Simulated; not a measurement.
# Si5Sn: from a guess to a relaxed structure, part 2 of 2

Aim: relax a trial structure of Si5Sn and see where it ends.

DFT PBE, scalar-relativistic, plane waves, PAW. The steps go on from the part before.

## 4. Full relaxation

The end of the coarse run is made exact in the group found at a tolerance of 0.06 Å and reduced to its primitive cell.

File input.yaml:

```yaml
crystal:
  lattice:
    - [3.1286872126, 0.0, 0.0]
    - [-1.5643436063, 2.7095226066, 0.0]
    - [0.0, 0.0, 12.8252013023]
  atoms:
    - { symbol: Si, position: [0.0, 0.0, 0.0] }
    - { symbol: Si, position: [0.3333333333, 0.6666666667, 0.8605667893] }
    - { symbol: Si, position: [0.6666666667, 0.3333333333, 0.7209939064] }
    - { symbol: Si, position: [0.3333333333, 0.6666666667, 0.2790060936] }
    - { symbol: Si, position: [0.6666666667, 0.3333333333, 0.1394332107] }
    - { symbol: Sn, position: [0.0, 0.0, 0.5] }
basis:
  ecutwfc: 420
kpoints:
  mp_grid: { grid: [12, 12, 4] }
hamiltonian:
  xc: pbe
scf:
  occupations: { method: gaussian, width: 0.1 }
output:
  forces: true
  stress: true
  eigenvalues: true
relax:
  adjacent_minimum: "off"
  f_tol: 0.01
  max_steps: 80
  cell: { stress_tol: 0.05 }
```

On the command line:

```sh
dft run input.yaml --threads 1 --pin off --max-ram 2560MiB --backend cpu --events-out ev --progress --plain --runs-dir out
```

The program printed:

```text
Warning: RAYON_NUM_THREADS=1 ignored (pool sized by the plan → 1); use --threads N
[... 9 set-up lines as earlier in the session ...]
Crystal: 6 atoms, lattice volume = 108.722 Å³
Basis set: ecut = 420 eV, 2095 PW (Γ), exchange–correlation on 48×48×180 points (8 copies of the dense FFT grid, shifted against one another)
Bands: 23, of which v1, the nominal top of the filled ones, is band 17 counted from 1 (16 counted from 0)
[... 1 set-up line as earlier in the session ...]
Space group: P-3m1 (ITA 164), of the structure as read, at distance tolerance 4.8e-5 Å
k-points: 69 of 576
[... 8 set-up lines as earlier in the session ...]
SCF iter   1: F=—  HF=-9200.184418 eV  |F-HF|=—  |Δ(HF+E_count)|=         —  Δρ=1.94e-3  dr2=7.37e-3  ethr=1.77e-3  ⟨swp⟩=7.0  Hψ=8909  notcnv=0
preconditioner: auto → none  [metal: Δε(μ)=0.043 eV  Ē_g=7.372 eV  σ=0.100 eV  W_gap=0.24  n_scr=8 (ndim 8)  ℏωp=17.4 eV  f_vac=0.000  D(μ)=3.05/eV (n_scr^D=8)  sad-step TF]
SCF iter   2: F=—  HF=-9200.183828 eV  |F-HF|=—  |Δ(HF+E_count)|=   5.90e-4  Δρ=1.16e-3  dr2=2.61e-3  ethr=2.17e-5  ⟨swp⟩=2.5  Hψ=3024  notcnv=0
SCF iter   3: F=—  HF=-9200.184033 eV  |F-HF|=—  |Δ(HF+E_count)|=   2.05e-4  Δρ=6.41e-4  dr2=5.48e-3  ethr=7.68e-6  ⟨swp⟩=2.1  Hψ=2191  notcnv=0
SCF iter   4: F=—  HF=-9200.183660 eV  |F-HF|=—  |Δ(HF+E_count)|=   3.74e-4  Δρ=2.66e-4  dr2=3.30e-4  ethr=7.68e-6  ⟨swp⟩=1.7  Hψ=1619  notcnv=0
SCF iter   5: F=—  HF=-9200.183625 eV  |F-HF|=—  |Δ(HF+E_count)|=   3.44e-5  Δρ=9.54e-5  dr2=7.41e-5  ethr=9.70e-7  ⟨swp⟩=1.2  Hψ=1642  notcnv=0
SCF iter   6: F=—  HF=-9200.183642 eV  |F-HF|=—  |Δ(HF+E_count)|=   1.71e-5  Δρ=5.62e-5  dr2=3.49e-5  ethr=2.18e-7  ⟨swp⟩=2.7  Hψ=2515  notcnv=0
SCF iter   7: F=—  HF=-9200.183640 eV  |F-HF|=—  |Δ(HF+E_count)|=   1.94e-6  Δρ=2.91e-5  dr2=8.33e-6  ethr=1.03e-7  ⟨swp⟩=1.0  Hψ=1512  notcnv=0
SCF iter   8: F=—  HF=-9200.183640 eV  |F-HF|=—  |Δ(HF+E_count)|=   6.08e-7  Δρ=1.05e-5  dr2=1.02e-6  ethr=2.45e-8  ⟨swp⟩=1.0  Hψ=1512  notcnv=0
SCF iter   9: F=-9200.183640 eV  HF=-9200.183640 eV  |F-HF|=5.97e-8  |Δ(HF+E_count)|=   9.09e-8  Δρ=2.35e-6  dr2=6.11e-8  ethr=2.94e-10  ⟨swp⟩=6.4  Hψ=6592  notcnv=0
SCF 1 converged in 9 iterations: F = -9200.183640 eV  dr2 = 6.11e-8
relax step   1: F+E_penalty+E_count = -9200.18363951 eV  Δ(F+E_penalty+E_count) = +0.000e0 eV  max|allowed force component| = 6.072e-2 eV/Å  Δτ_max = 0.0000 Å  P = -0.349 GPa  Ω = 108.722 Å³  (9 SCF iters, dr2 threshold 1.00e-7 eV, accepted)
Crystal: 6 atoms, lattice volume = 110.192 Å³
Basis set: ecut = 420 eV, 2153 PW (Γ), exchange–correlation on 48×48×180 points (8 copies of the dense FFT grid, shifted against one another)
[... 2 set-up lines as earlier in the session ...]
iter 1 solved again at ethr=1.75e-4 eV; its pass at ethr=3.10e-3 eV (dr2=5.95e-2 eV) is discarded
SCF iter   1: F=—  HF=-9200.429636 eV  |F-HF|=—  |Δ(HF+E_count)|=         —  Δρ=3.54e-3  dr2=6.04e-2  ethr=1.75e-4  ⟨swp⟩=1.0  Hψ=10184  notcnv=0
preconditioner: auto → none  [metal: Δε(μ)=0.006 eV  Ē_g=7.273 eV  σ=0.100 eV  W_gap=0.04  n_scr=8 (ndim 8)  ℏωp=17.3 eV  f_vac=0.000  D(μ)=2.78/eV (n_scr^D=8)]
SCF iter   2: F=—  HF=-9200.427490 eV  |F-HF|=—  |Δ(HF+E_count)|=   2.15e-3  Δρ=1.78e-3  dr2=4.08e-2  ethr=1.75e-4  ⟨swp⟩=1.8  Hψ=1732  notcnv=0
SCF iter   3: F=—  HF=-9200.425271 eV  |F-HF|=—  |Δ(HF+E_count)|=   2.22e-3  Δρ=1.20e-3  dr2=4.14e-3  ethr=1.20e-4  ⟨swp⟩=1.5  Hψ=1664  notcnv=0
SCF iter   4: F=—  HF=-9200.425237 eV  |F-HF|=—  |Δ(HF+E_count)|=   3.43e-5  Δρ=4.07e-4  dr2=3.84e-4  ethr=1.22e-5  ⟨swp⟩=1.0  Hψ=1618  notcnv=0
SCF iter   5: F=—  HF=-9200.425199 eV  |F-HF|=—  |Δ(HF+E_count)|=   3.72e-5  Δρ=9.92e-5  dr2=6.44e-6  ethr=1.13e-6  ⟨swp⟩=2.1  Hψ=1990  notcnv=0
SCF iter   6: F=-9200.425201 eV  HF=-9200.425201 eV  |F-HF|=2.87e-8  |Δ(HF+E_count)|=   1.96e-6  Δρ=1.89e-5  dr2=2.68e-7  ethr=1.76e-9  ⟨swp⟩=5.3  Hψ=7802  notcnv=0
SCF 2 converged in 6 iterations: F = -9200.425201 eV  dr2 = 2.68e-7
relax step   2: F+E_penalty+E_count = -9200.42520144 eV  Δ(F+E_penalty+E_count) = -2.416e-1 eV  max|allowed force component| = 1.680e-1 eV/Å  Δτ_max = 0.0236 Å  P = -1.018 GPa  Ω = 110.192 Å³  energy of the carried Pulay correction = -2.185e-4 eV  (6 SCF iters, dr2 threshold 6.00e-7 eV, accepted)
Crystal: 6 atoms, lattice volume = 108.326 Å³
Basis set: ecut = 420 eV, 2175 PW (Γ), exchange–correlation on 48×48×180 points (8 copies of the dense FFT grid, shifted against one another)
iter 1 solved again at ethr=6.82e-4 eV; its pass at ethr=3.10e-3 eV (dr2=2.32e-1 eV) is discarded
SCF iter   1: F=—  HF=-9200.622096 eV  |F-HF|=—  |Δ(HF+E_count)|=         —  Δρ=5.21e-3  dr2=2.33e-1  ethr=6.82e-4  ⟨swp⟩=1.0  Hψ=9895  notcnv=0
preconditioner: auto → Kerker (q_TF=auto, 2.249 Å⁻¹)  [metal: Δε(μ)=0.047 eV  Ē_g=7.347 eV  σ=0.100 eV  W_gap=0.26  n_scr=14 (ndim 8)  ℏωp=17.5 eV  f_vac=0.000  D(μ)=2.96/eV (n_scr^D=14)]
SCF iter   2: F=—  HF=-9200.608399 eV  |F-HF|=—  |Δ(HF+E_count)|=   1.37e-2  Δρ=3.01e-3  dr2=7.93e-2  ethr=6.82e-4  ⟨swp⟩=1.0  Hψ=1587  notcnv=0
SCF iter   3: F=—  HF=-9200.602273 eV  |F-HF|=—  |Δ(HF+E_count)|=   6.13e-3  Δρ=4.25e-4  dr2=4.42e-4  ethr=2.33e-4  ⟨swp⟩=1.3  Hψ=1624  notcnv=0
SCF iter   4: F=—  HF=-9200.602320 eV  |F-HF|=—  |Δ(HF+E_count)|=   4.77e-5  Δρ=1.27e-4  dr2=2.64e-5  ethr=1.30e-6  ⟨swp⟩=2.5  Hψ=2444  notcnv=0
SCF iter   5: F=—  HF=-9200.602318 eV  |F-HF|=—  |Δ(HF+E_count)|=   2.67e-6  Δρ=2.99e-5  dr2=2.15e-6  ethr=7.77e-8  ⟨swp⟩=2.4  Hψ=2616  notcnv=0
SCF iter   6: F=-9200.602318 eV  HF=-9200.602318 eV  |F-HF|=3.75e-8  |Δ(HF+E_count)|=   4.25e-8  Δρ=8.55e-6  dr2=1.29e-7  ethr=1.76e-9  ⟨swp⟩=7.9  Hψ=7715  notcnv=0
SCF 3 converged in 6 iterations: F = -9200.602318 eV  dr2 = 1.29e-7
relax step   3: F+E_penalty+E_count = -9200.60231754 eV  Δ(F+E_penalty+E_count) = -1.771e-1 eV  max|allowed force component| = 5.921e-2 eV/Å  Δτ_max = 0.0243 Å  P = +1.196 GPa  Ω = 108.326 Å³  energy of the carried Pulay correction = +5.944e-5 eV  (6 SCF iters, dr2 threshold 6.00e-7 eV, accepted)
[... from here on, the SCF cycles and remarks between the steps are left out ...]
relax step   4: F+E_penalty+E_count = -9200.85148981 eV  Δ(F+E_penalty+E_count) = -2.492e-1 eV  max|allowed force component| = 3.117e-1 eV/Å  Δτ_max = 0.0525 Å  P = +0.353 GPa  Ω = 111.271 Å³  energy of the carried Pulay correction = -3.770e-4 eV  (6 SCF iters, dr2 threshold 6.00e-7 eV, accepted)
relax step   5: F+E_penalty+E_count = -9201.07324739 eV  Δ(F+E_penalty+E_count) = -2.218e-1 eV  max|allowed force component| = 2.814e-1 eV/Å  Δτ_max = 0.0494 Å  P = +0.693 GPa  Ω = 110.935 Å³  energy of the carried Pulay correction = -3.279e-4 eV  (6 SCF iters, dr2 threshold 6.00e-7 eV, accepted)
relax step   6: F+E_penalty+E_count = -9201.26470581 eV  Δ(F+E_penalty+E_count) = -1.915e-1 eV  max|allowed force component| = 1.679e-1 eV/Å  Δτ_max = 0.1261 Å  P = +1.298 GPa  Ω = 108.715 Å³  energy of the carried Pulay correction = +1.096e-6 eV  (6 SCF iters, dr2 threshold 6.00e-7 eV, accepted)
relax step   7: F+E_penalty+E_count = -9201.28086646 eV  Δ(F+E_penalty+E_count) = -1.616e-2 eV  max|allowed force component| = 3.756e-2 eV/Å  Δτ_max = 0.0663 Å  P = +0.290 GPa  Ω = 109.831 Å³  energy of the carried Pulay correction = -1.651e-4 eV  (6 SCF iters, dr2 threshold 6.00e-7 eV, accepted)
relax step   8: F+E_penalty+E_count = -9201.28213186 eV  Δ(F+E_penalty+E_count) = -1.265e-3 eV  max|allowed force component| = 1.346e-2 eV/Å  Δτ_max = 0.0079 Å  P = -0.034 GPa  Ω = 110.291 Å³  energy of the carried Pulay correction = -2.331e-4 eV  (4 SCF iters, dr2 threshold 6.00e-7 eV, accepted)
relax step   9: F+E_penalty+E_count = -9201.28220214 eV  Δ(F+E_penalty+E_count) = -7.028e-5 eV  max|allowed force component| = 4.016e-3 eV/Å  Δτ_max = 0.0021 Å  P = -0.000 GPa  Ω = 110.222 Å³  energy of the carried Pulay correction = -2.229e-4 eV  (5 SCF iters, dr2 threshold 1.13e-8 eV, accepted)
relax step  10: F+E_penalty+E_count = -9201.30824023 eV  Δ(F+E_penalty+E_count) = -2.604e-2 eV  max|allowed force component| = 2.763e-3 eV/Å  Δτ_max = 0.0000 Å  P = +0.232 GPa  Ω = 110.222 Å³  stress off target by 3.79e-1 GPa  SCF on the basis re-selected at this cell (its energy is not comparable with the rows above)  (6 SCF iters)
relax step  11: F+E_penalty+E_count = -9201.30916926 eV  Δ(F+E_penalty+E_count) = -9.290e-4 eV  max|allowed force component| = 3.430e-3 eV/Å  Δτ_max = 0.0022 Å  P = +0.056 GPa  Ω = 110.466 Å³  energy of the carried Pulay correction = -3.407e-5 eV  (4 SCF iters, dr2 threshold 3.59e-7 eV, accepted)
relax step  12: F+E_penalty+E_count = -9201.30921969 eV  Δ(F+E_penalty+E_count) = -5.044e-5 eV  max|allowed force component| = 1.344e-3 eV/Å  Δτ_max = 0.0004 Å  P = -0.006 GPa  Ω = 110.540 Å³  energy of the carried Pulay correction = -4.476e-5 eV  (4 SCF iters, dr2 threshold 1.92e-8 eV, accepted)
iter 1 solved again at ethr=1.05e-6 eV; its pass at ethr=3.10e-3 eV (dr2=3.58e-4 eV) is discarded
SCF iter   1: F=—  HF=-9201.309271 eV  |F-HF|=—  |Δ(HF+E_count)|=         —  Δρ=6.73e-6  dr2=2.04e-8  ethr=1.05e-6  ⟨swp⟩=2.9  Hψ=12637  notcnv=0
eigensolver tolerance schedule: the retry pair's looser diagonalisation over-reported the residual by 17532.25 of it (diagonalisation noise at an unbounded share of the residual, at the tolerance the schedule requests for it); recorded, not acted on — ethr = c·dr2/N_el stays at c = 1.0e-1
preconditioner: auto → Kerker (q_TF=auto, 2.242 Å⁻¹)  [metal: Δε(μ)=0.024 eV  Ē_g=7.301 eV  σ=0.100 eV  W_gap=0.13  n_scr=24 (ndim 8)  ℏωp=17.3 eV  f_vac=0.000  D(μ)=2.50/eV (n_scr^D=12)]
SCF iter   2: F=—  HF=-9201.309270 eV  |F-HF|=—  |Δ(HF+E_count)|=   1.02e-6  Δρ=3.42e-6  dr2=4.94e-9  ethr=6.00e-11  ⟨swp⟩=4.1  Hψ=4120  notcnv=0
SCF iter   3: F=—  HF=-9201.309270 eV  |F-HF|=—  |Δ(HF+E_count)|=   1.66e-8  Δρ=1.92e-6  dr2=2.00e-9  ethr=1.45e-11  ⟨swp⟩=1.0  Hψ=1587  notcnv=0
SCF iter   4: F=—  HF=-9201.309270 eV  |F-HF|=—  |Δ(HF+E_count)|=   6.35e-9  Δρ=3.09e-7  dr2=1.47e-10  ethr=5.89e-12  ⟨swp⟩=2.4  Hψ=2404  notcnv=0
SCF iter   5: F=-9201.309270 eV  HF=-9201.309270 eV  |F-HF|=3.64e-12  |Δ(HF+E_count)|=  1.35e-10  Δρ=1.10e-7  dr2=1.64e-11  ethr=1.00e-12  ⟨swp⟩=5.8  Hψ=6075  notcnv=0
SCF 13 converged in 5 iterations: F = -9201.309270 eV  dr2 = 1.64e-11
relax step  13: F+E_penalty+E_count = -9201.30926959 eV  Δ(F+E_penalty+E_count) = -4.989e-5 eV  max|allowed force component| = 1.325e-3 eV/Å  Δτ_max = 0.0000 Å  P = -0.006 GPa  Ω = 110.540 Å³  stress off target by 2.69e-2 GPa  SCF on the basis re-selected at this cell (its energy is not comparable with the rows above)  (5 SCF iters)
basis re-selected at this cell: Δ(F+E_penalty+E_count) = -4.989e-5 eV, ΔP = +0.000 GPa vs the last step (what re-selecting the basis moved, of the pressure what is left beyond the Pulay correction that the steps carried, after the strain that the cell walked since its last selection, with what the two solves' SCF thresholds leave and, on support functions, any second-order correction that the steps lacked; it is no measure of the basis error at this ecutwfc). This SCF's stress stands 2.69e-2 GPa from its target on what of the cell is left free (relax.cell.stress_tol is 5.00e-2 GPa) and its largest allowed force component is 1.32e-3 eV/Å (relax.f_tol is 1.00e-2 eV/Å): within both
SCF converged after 5 iterations
Free energy (F): -9201.309270 eV
Harris-Foulkes:  -9201.309270 eV  (|F-HF|=3.64e-12)
Internal energy: -9201.296787 eV  (E = F + TS)
E sigma→0 (E₀):  -9201.303028 eV
Entropy (-TS):   -0.012482 eV (-2.080 meV/atom)
Fermi energy:    9.006454 eV
--- Per-component energies (eV) ---
  E_band       = -30.008155
  E_kinetic    = 385.989346
  E_local      = -1431.517720  (includes V_loc(G=0)·N_el)
  E_nonlocal   = 96.053110
  E_hartree    = 807.554187
  E_xc         = -659.333689
  E_vxc        = -330.806762  (∫ρ·V_xc dr)
  E_paw        = -6697.670105  (= ΣΔE_a)
  E_vpaw       = -364.834519  (= ΣTr[D̂ρ^β])
  E_aug_tail   = 0.000033  (compensation charges beyond the density's cutoff)
  E_ewald      = -1702.371951
  E_smearing   = -0.012482  (= −TS)
  E_closure    = 0.000000  (closes the sum)
  Σ components = -9201.309270   (vs F -9201.309270, Δ=0.00e0)
--- Forces (eV/Å), atoms counted from 1 ---
  atom   1  Si     0.00000000    -0.00000000     0.00000000
  atom   2  Si     0.00000000     0.00000000    -0.00048433
  atom   3  Si    -0.00000000    -0.00000000     0.00132467
  atom   4  Si    -0.00000000     0.00000000    -0.00132467
  atom   5  Si    -0.00000000    -0.00000000     0.00048433
  atom   6  Sn     0.00000000    -0.00000000     0.00000000
  max |Σ_I F_I| component: 3.70e-17 eV/Å
--- Stress (GPa, compression-positive) ---
        0.005178      -0.000000       0.000000
       -0.000000       0.005178       0.000000
        0.000000       0.000000      -0.026935
  P = ⅓ Tr σ = -0.0055 GPa (-0.055 kbar)
--- Band table (eV; the first three rows and the last of 69) ---
  k-point 0: bands = ["-12.5099", "-12.5099", "-12.4785", "-12.4534", "-12.4534", "-3.7018", "-2.4151", "-1.4915", "2.4066", "2.9360", "8.8636", "9.0847", "9.0847", "9.2203", "9.2203", "9.8810", "9.8810", "10.5834", "11.8031", "11.8031", "12.2950", "12.3420", "12.3420"]
  k-point 1: bands = ["-12.5099", "-12.5099", "-12.4785", "-12.4534", "-12.4534", "-3.6344", "-2.7287", "-0.9635", "1.2462", "4.2573", "7.6692", "9.0893", "9.0893", "9.2129", "9.2129", "9.9209", "9.9209", "11.4252", "11.4252", "11.6387", "12.3395", "12.7571", "12.9582"]
  k-point 2: bands = ["-12.5099", "-12.5099", "-12.4785", "-12.4534", "-12.4534", "-3.5348", "-2.9804", "-0.0542", "0.1223", "5.9189", "5.9528", "9.0948", "9.0948", "9.2043", "9.2043", "9.9668", "9.9668", "11.2060", "11.2060", "12.3774", "12.4687", "12.7812", "12.8923"]
  k-point 68: bands = ["-12.4914", "-12.4914", "-12.4673", "-12.4673", "-12.4351", "0.9556", "0.9556", "1.1364", "1.3673", "1.3673", "2.0899", "4.7898", "5.1858", "5.1858", "5.4523", "5.6608", "5.6608", "10.6799", "10.9256", "10.9256", "10.9671", "11.4572", "11.4572"]
--- Relaxed structure (11 steps of the walk, 11 accepted, 2 SCFs on fresh bases) ---
  F+E_penalty+E_count = -9201.30926959 eV   max|allowed force component| = 1.325e-3 eV/Å   (the final SCF, on the basis selected at the relaxed cell)
  cell:  # Å, volume = 110.5404 Å³
    - [3.645354688928598, 2.8279883256913147e-32, -1.2961613159418525e-32]
    - [-1.822677344464299, 3.1569697664168856, -3.521237099488519e-32]
    - [-5.313260376519298e-32, -1.9734967112785957e-31, 9.605294330493566]
  atoms:
    - { symbol: Si, position: [8.560171565607167e-34, -7.591743917176906e-34, -4.0648137391025285e-19] }
    - { symbol: Si, position: [0.3333333333333333, 0.6666666666666666, 0.8400476881774233] }
    - { symbol: Si, position: [0.6666666666666666, 0.3333333333333333, 0.7105500039070922] }
    - { symbol: Si, position: [0.3333333333333333, 0.6666666666666666, 0.2894499960929079] }
    - { symbol: Si, position: [0.6666666666666666, 0.3333333333333333, 0.15995231182257688] }
    - { symbol: Sn, position: [6.613900243708972e-34, 1.6190455167971687e-34, 0.5] }
```

Wall time 3.6 min (1 thread of Intel Xeon Platinum 8259CL at 2.50GHz (Skylake/Cascade Lake), shared host); peak memory 0.54 GiB.

Relaxation path:

| step | E - E(step 1) (eV/cell) | largest force component (eV/Å) | pressure (GPa) | volume (Å³) |
| --- | --- | --- | --- | --- |
| 1 | 0.0000 | 0.0607 | -0.35 | 108.72 |
| 2 | -0.2416 | 0.1680 | -1.02 | 110.19 |
| 3 | -0.4187 | 0.0592 | 1.20 | 108.33 |
| 4 | -0.6678 | 0.3117 | 0.35 | 111.27 |
| 5 | -0.8896 | 0.2814 | 0.69 | 110.94 |
| 6 | -1.0811 | 0.1679 | 1.30 | 108.72 |
| 7 | -1.0972 | 0.0376 | 0.29 | 109.83 |
| 8 | -1.0985 | 0.0135 | -0.03 | 110.29 |
| 9 | -1.0986 | 0.0040 | 0.00 | 110.22 |
| 10 | -1.1246 | 0.0028 | 0.23 | 110.22 |
| 11 | -1.1255 | 0.0034 | 0.06 | 110.47 |
| 12 | -1.1256 | 0.0013 | -0.01 | 110.54 |
| 13 | -1.1256 | 0.0013 | -0.01 | 110.54 |

Step 1 is the start. Steps 10, 13 each repeat the geometry before them on a plane-wave basis chosen anew, so the energy can jump there without any move.

|  | before | after | change |
| --- | --- | --- | --- |
| a (Å) | 3.129 | 3.645 | +16.5 % |
| b (Å) | 3.129 | 3.645 | +16.5 % |
| c (Å) | 12.825 | 9.605 | -25.1 % |
| volume (Å³/atom) | 18.12 | 18.42 | +1.7 % |
| shortest distance (Å) | 2.542 | 2.445 | -3.8 % |
| space group (0.01 Å) | P-3m1 | P-3m1 | same |

Forces and stress were held to the start's 12 operations: a distortion of lower symmetry was not tested.

## 5. Changed: ecutwfc 450 eV, pseudopotentials.kind nc, pseudopotentials.accuracy standard

File input.yaml:

```yaml
crystal:
  lattice:
    - [3.6453546889, 0.0, 0.0]
    - [-1.8226773445, 3.1569697664, 0.0]
    - [0.0, 0.0, 9.6052943305]
  atoms:
    - { symbol: Si, position: [0.0, 0.0, 0.0] }
    - { symbol: Si, position: [0.3333333333, 0.6666666667, 0.8400476882] }
    - { symbol: Si, position: [0.6666666667, 0.3333333333, 0.7105500039] }
    - { symbol: Si, position: [0.3333333333, 0.6666666667, 0.2894499961] }
    - { symbol: Si, position: [0.6666666667, 0.3333333333, 0.1599523118] }
    - { symbol: Sn, position: [0.0, 0.0, 0.5] }
basis:
  ecutwfc: "450 eV"
kpoints:
  mp_grid: { grid: [12, 12, 4] }
hamiltonian:
  xc: pbe
  pseudopotentials: { kind: nc, accuracy: standard }
scf:
  occupations: { method: gaussian, width: 0.1 }
output:
  forces: true
  eigenvalues: true
  stress: true
```

On the command line:

```sh
dft run input.yaml --threads 1 --pin off --max-ram 2560MiB --backend cpu --events-out ev --progress --plain --runs-dir out
```

The program printed, cut to the lines that bear on the results:

```text
Warning: basis.ecutwfc = 450 eV is below the records' recommended 979.609905 eV, and the density's cutoff is lower with it unless basis.ecutrho_ratio is high enough to keep the records' density cutoff: compare with a run at a higher cutoff
Warning: RAYON_NUM_THREADS=1 ignored (pool sized by the plan → 1); use --threads N
[...]
Pseudopotentials: kind: nc
Pseudopotential: Si, nc, valence charge 4, recommended cutoff 489.804952 eV (normal), Si.nc.paw (PseudoDojo's, or run here from an input of PseudoDojo's; its table is named by hamiltonian.pseudopotentials.accuracy)
Pseudopotential: Sn, nc, valence charge 14, recommended cutoff 979.609905 eV (normal), Sn.nc.paw (PseudoDojo's, or run here from an input of PseudoDojo's; its table is named by hamiltonian.pseudopotentials.accuracy)
[... 1 set-up line as earlier in the session ...]
[...]
Crystal: 6 atoms, lattice volume = 110.540 Å³
Basis set: ecut = 450 eV, 2433 PW (Γ), exchange–correlation on 54×54×144 points (8 copies of the dense FFT grid, shifted against one another)
[...]
k-points: 69 of 576
[...]
SCF iter   1: F=—  HF=-2690.942704 eV  |F-HF|=—  |Δ(HF+E_count)|=         —  Δρ=1.24e-1  dr2=1.14e1  ethr=3.10e-3  ⟨swp⟩=7.4  Hψ=9282  notcnv=0
[...]
SCF iter   8: F=-2687.507782 eV  HF=-2687.507782 eV  |F-HF|=2.16e-10  |Δ(HF+E_count)|=   3.94e-8  Δρ=1.66e-6  dr2=3.87e-9  ethr=2.57e-10  ⟨swp⟩=2.2  Hψ=5333  notcnv=0
[...]
SCF converged after 8 iterations
Free energy (F): -2687.507782 eV
[...]
E sigma→0 (E₀):  -2687.501807 eV
Entropy (-TS):   -0.011950 eV (-1.992 meV/atom)
Fermi energy:    9.104068 eV
[...]
--- Forces (eV/Å), atoms counted from 1 ---
  atom   1  Si     0.00000000    -0.00000000     0.00000000
  atom   2  Si    -0.00000000    -0.00000000    -0.00235799
  atom   3  Si     0.00000000    -0.00000000    -0.01526441
  atom   4  Si    -0.00000000     0.00000000     0.01526441
  atom   5  Si     0.00000000     0.00000000     0.00235799
  atom   6  Sn     0.00000000     0.00000000     0.00000000
[...]
--- Stress (GPa, compression-positive) ---
       -0.502581      -0.000000       0.000000
       -0.000000      -0.502581       0.000000
        0.000000       0.000000      -0.392931
  P = ⅓ Tr σ = -0.4660 GPa (-4.660 kbar)
--- Band table (eV; the first three rows and the last of 69) ---
[... band rows left out ...]
[...]
```

Wall time 17 s (1 thread of Intel Xeon Platinum 8259CL at 2.50GHz (Skylake/Cascade Lake), shared host); peak memory 0.43 GiB.

| run | ending | energy change | pressure (GPa) | gap (eV) | force (eV/Å) | cycles | time |
| --- | --- | --- | --- | --- | --- | --- | --- |
| step 4 | converged | - | 0.0 | 0.00 | 0.00 | - | 3.6 min |
| variant | converged | not comparable | -0.5 | 0.00 | 0.02 | 8 | 17 s |

After a change of potentials the difference of the totals has no physical meaning; the pressure goes from 0.0 to -0.5 GPa. The cutoff changed too. The cutoff is under what these potentials recommend, as the log warns, so basis error is mixed in.

## 6. Outcome

This closing draws on all 2 parts. Changes of volume or cell count from the first structure of part 1.

```
                              quantity                                                                       value
symmetry at the end (tolerance 0.05 Å)                                                 space group P-3m1 (No. 164)
                     conventional cell  a = 3.645 Å, b = 3.645 Å, c = 9.605 Å, α = 90.00°, β = 90.00°, γ = 120.00°
                                volume                                                               18.42 Å³/atom
     energy over the elements, grey Sn                                                               +0.33 eV/atom
                       gap on the mesh                                                                none (metal)
```

The space group P-3m1 (No. 164) is kept, and the volume per atom grows by 6.2 % from the first guess. With a positive formation energy it can't be a ground state. No finished test with a distortion of lower symmetry is shown, so the end may be a saddle point.
